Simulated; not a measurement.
Runs of the program on CsLiCr2Te2S3. It takes space group R32 (No. 155, trigonal). Conventional cell: a = 6.639 Å, b = 6.639 Å, c = 20.639 Å, α = 90.00°, β = 90.00°, γ = 120.00°. Cs (site symmetry 32) is surrounded by 6 Te at 3.84 Å and 6 S at 4.04 Å and 2 Cr at 4.16 Å. Li (site symmetry 32) has 3 S at 2.41 Å as nearest neighbours. Around Cr (site symmetry 3) lie 3 S at 2.24 Å and 1 Te at 2.45 Å. Around Te (site symmetry 3) lie 1 Cr at 2.45 Å. Around S (site symmetry 2) lie 2 Cr at 2.24 Å and 1 Li at 2.41 Å. The cell was built by a generator and needn't be a form met in nature.

```csv
task,level,cell,k mesh,cutoff (eV),target pressure (GPa),points for each segment of the path,gap on the mesh (eV),pressure (GPa),moment (μB),relaxed volume (Å³/atom),largest force (eV/Å)
relaxation of cell and atoms,LDA,relaxed,4 × 4 × 4,420,-,-,none,0.0,3.99,24.93,-
relaxation of cell and atoms,PBE,relaxed to 5 GPa,4 × 4 × 4,420,5,-,none,5.0,4.01,-,-
single point,PBE,"atoms moved at random, drawn with an rms of 0.05 Å",5 × 5 × 5,420,-,-,none,-0.2,4.01,-,1.13
single point,PBE,as given,5 × 5 × 5,420,-,-,none,0.0,4.00,-,0.01
relaxation of cell and atoms,r2SCAN+D4,relaxed,4 × 4 × 4,500,-,-,none,0.0,4.00,(a),-
band structure,LDA,as given,5 × 5 × 5,420,-,10,none,-3.9,4.00,-,(b)
relaxation of cell and atoms,PBE,relaxed to 2 GPa,4 × 4 × 4,420,2,-,none,2.0,4.00,-,0.01
```

Alike in all rows: potentials or basis built-in PAW; spin collinear, ferromagnetic start; smearing fermi-dirac 0.05 eV.

Question: Fill in the values left out.

Answer: (a) 27.66; (b) 0.48.

Caveats: only a ferromagnetic start was run, and an antiferromagnetic order may lie lower in energy; the plane-wave basis is chosen anew once the cell has moved, so the energies of steps on either side of that aren't comparable (some runs); the PAW data sets come from PBE, with cores solved anew for the run's functional, which leaves a small shift of forces and pressure (some runs); the volume moved by over 15 % (some runs); the magnetic or orbital state may not be the lowest (some runs); pairwise dispersion overbinds metals, which lowers pressure and volume (some runs); spin-orbit coupling is left out, which moves the levels of the heavy elements (some runs).

A k mesh can miss the band edges, and the runs leave out spin-orbit coupling on Cs, Te.

A gap of «none» marks a metal or a gap under the smearing width.

Wall-clock times with 9 atoms in the input: PBE single point (2 runs), 12 to 42 s each; PBE cell relaxation (2 runs), 56 to 72 s each; LDA band structure, 78 s; LDA cell relaxation, 2 min; r2SCAN+D4 cell relaxation, 2.4 min. They ran on 8 threads of various Arm Neoverse and Intel Xeon processors. Launch command: `dft run input.yaml --threads 8 --pin off --max-ram 20480MiB --backend cpu --events-out ev --progress --plain --runs-dir out`. Each time covers all that its run computed. The hosts were shared, so the times are rough. The program was a development build.
